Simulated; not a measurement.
**BBrH3N: interaction energy of a dimer with the counterpoise correction in Python**

A script is to give the interaction energy of a dimer with the counterpoise correction; the system is BBrH3N. SMILES: NBBr.

Computed with an electronic-structure code, driven from Python. Level of theory: B3LYP+D3(BJ)/def2-SVP.

## (1) The system

Bond lengths: N1–B2 1.486 Å, B2–Br3 2.001 Å, N1–H4 0.984 Å, N1–H5 1.042 Å, B2–H6 1.173 Å. Angles: N1–B2–Br3 121.3°, N1–B2–H6 118.3°, Br3–B2–H6 120.3°, B2–N1–H4 109.0°, B2–N1–H5 110.8°, H4–N1–H5 107.1°.

The script holds or builds the structure itself.

## (2) The script

bbrh3n_dimer.py reads:

```python
"""Binding of a BBrH3N dimer at a trial geometry."""

import dft as az

FIRST = [
    ("N", (-0.4801, -0.0591, -0.7539)),
    ("B", (0.2539, 0.0908, 0.5298)),
    ("Br", (-0.271, 1.4789, 1.8717)),
    ("H", (-0.8216, -0.9799, -0.8222)),
    ("H", (0.1575, 0.092, -1.5645)),
    ("H", (1.1614, -0.6225, 0.739)),
]
SECOND = [
    ("N", (2.4704, 1.0091, -4.0001)),
    ("B", (2.1318, -0.3766, -3.5825)),
    ("Br", (2.949, -1.9638, -4.4858)),
    ("H", (2.825, 1.5001, -3.224)),
    ("H", (1.6189, 1.5174, -4.3211)),
    ("H", (1.3618, -0.5227, -2.7097)),
]

def energy(atoms, ghosts=()):
    molecule = az.Crystal.molecule()
    for symbol, xyz in atoms:
        molecule = molecule.atom(symbol, xyz)
    calc = (
        molecule.calculation()
        .basis(gaussian="def2-SVP")
        .functional("B3LYP", dispersion="d3bj")
        .accuracy("medium")
    )
    deck = calc.input()
    if ghosts:
        deck = deck.set(az.key.basis.gaussian.ghost_atoms, [{"symbol": s, "position_ang": list(xyz)} for s, xyz in ghosts])
    return az.Session.from_dict(deck).plan().execute().report["free_energy_ev"]

# monomers in their own basis and in the basis of the dimer
both = energy(FIRST + SECOND)
alone = energy(FIRST) + energy(SECOND)
ghosted = energy(FIRST, SECOND) + energy(SECOND, FIRST)
print(f"dimer {both:.6f} eV")
print(f"interaction, uncorrected   {(both - alone):8.3f} eV")
print(f"interaction, counterpoise  {(both - ghosted):8.3f} eV")
print(f"basis-set superposition    {(alone - ghosted):8.3f} eV")
```

## (3) What the engine is handed

The engine receives this input (first run):

```yaml
crystal:
  periodic: [false, false, false]
  atoms:
    - { symbol: "N", position_ang: [-0.4801, -0.0591, -0.7539] }
    - { symbol: B, position_ang: [0.2539, 0.0908, 0.5298] }
    - { symbol: Br, position_ang: [-0.271, 1.4789, 1.8717] }
    - { symbol: H, position_ang: [-0.8216, -0.9799, -0.8222] }
    - { symbol: H, position_ang: [0.1575, 0.092, -1.5645] }
    - { symbol: H, position_ang: [1.1614, -0.6225, 0.739] }
    - { symbol: "N", position_ang: [2.4704, 1.0091, -4.0001] }
    - { symbol: B, position_ang: [2.1318, -0.3766, -3.5825] }
    - { symbol: Br, position_ang: [2.949, -1.9638, -4.4858] }
    - { symbol: H, position_ang: [2.825, 1.5001, -3.224] }
    - { symbol: H, position_ang: [1.6189, 1.5174, -4.3211] }
    - { symbol: H, position_ang: [1.3618, -0.5227, -2.7097] }
accuracy: medium
basis:
  gaussian:
    orbitals: def2-SVP
hamiltonian:
  xc: b3lyp
  dispersion: d3bj
```

## (4) Launch

Launch:

```bash
> python bbrh3n_dimer.py
```

The program printed:

```text
dimer -144506.709155 eV
interaction, uncorrected     -0.038 eV
interaction, counterpoise    -0.004 eV
basis-set superposition       0.034 eV
```

Wall time 13 s (1 thread of Intel Xeon 6975P-C (Granite Rapids), shared host); peak memory 0.46 GiB.

## (5) What changed from run to run

The engine's inputs for some of the other runs:

Run 2, against run 1:

```diff
@@ -10,6 +9,0 @@
-    - { symbol: "N", position_ang: [2.4704, 1.0091, -4.0001] }
-    - { symbol: B, position_ang: [2.1318, -0.3766, -3.5825] }
-    - { symbol: Br, position_ang: [2.949, -1.9638, -4.4858] }
-    - { symbol: H, position_ang: [2.825, 1.5001, -3.224] }
-    - { symbol: H, position_ang: [1.6189, 1.5174, -4.3211] }
-    - { symbol: H, position_ang: [1.3618, -0.5227, -2.7097] }
```

Run 3, against run 1:

```diff
@@ -4,6 +3,0 @@
-    - { symbol: "N", position_ang: [-0.4801, -0.0591, -0.7539] }
-    - { symbol: B, position_ang: [0.2539, 0.0908, 0.5298] }
-    - { symbol: Br, position_ang: [-0.271, 1.4789, 1.8717] }
-    - { symbol: H, position_ang: [-0.8216, -0.9799, -0.8222] }
-    - { symbol: H, position_ang: [0.1575, 0.092, -1.5645] }
-    - { symbol: H, position_ang: [1.1614, -0.6225, 0.739] }
```

Run 4, against run 1:

```diff
@@ -10,6 +9,0 @@
-    - { symbol: "N", position_ang: [2.4704, 1.0091, -4.0001] }
-    - { symbol: B, position_ang: [2.1318, -0.3766, -3.5825] }
-    - { symbol: Br, position_ang: [2.949, -1.9638, -4.4858] }
-    - { symbol: H, position_ang: [2.825, 1.5001, -3.224] }
-    - { symbol: H, position_ang: [1.6189, 1.5174, -4.3211] }
-    - { symbol: H, position_ang: [1.3618, -0.5227, -2.7097] }
@@ -19,0 +14,7 @@
+    ghost_atoms:
+      - { symbol: "N", position_ang: [2.4704, 1.0091, -4.0001] }
+      - { symbol: B, position_ang: [2.1318, -0.3766, -3.5825] }
+      - { symbol: Br, position_ang: [2.949, -1.9638, -4.4858] }
+      - { symbol: H, position_ang: [2.825, 1.5001, -3.224] }
+      - { symbol: H, position_ang: [1.6189, 1.5174, -4.3211] }
+      - { symbol: H, position_ang: [1.3618, -0.5227, -2.7097] }
```

Lines on the test bed's own set-up are left out of the output.

## (6) The runs side by side

The 5 runs, in the order started:

```tsv
run	system	ghost atoms	energy (eV)	SCF cycles	CPU time (s)
1	B2Br2H6N2	not set	-144506.7092	19	4.6
2	BBrH3N	not set	-72253.3355	17	1
3	BBrH3N	not set	-72253.3354	17	1
4	BBrH3N	a list of 6	-72253.3613	16	3.5
5	BBrH3N	a list of 6	-72253.3441	16	2.6
```

Totals carry meaning only in balanced differences at one level of theory.

## (7) Outcome

| quantity | value |
| --- | --- |
| interaction energy, uncorrected | -0.038 eV |
| interaction energy, counterpoise | -0.004 eV |
| runs compared | 5 |

What this shows: The counterpoise correction takes away 89 % of the apparent binding. Uncorrected it is -0.038 eV, with the counterpoise correction -0.004 eV; the difference, 0.03 eV, is the superposition error. The dimer is a generated trial pose of unrelaxed monomers, not a minimum, so the figure is no binding energy, and the basis set is small. b3lyp holds the VWN-RPA fit, as in Gaussian; the form of ORCA and Turbomole is b3lyp5.
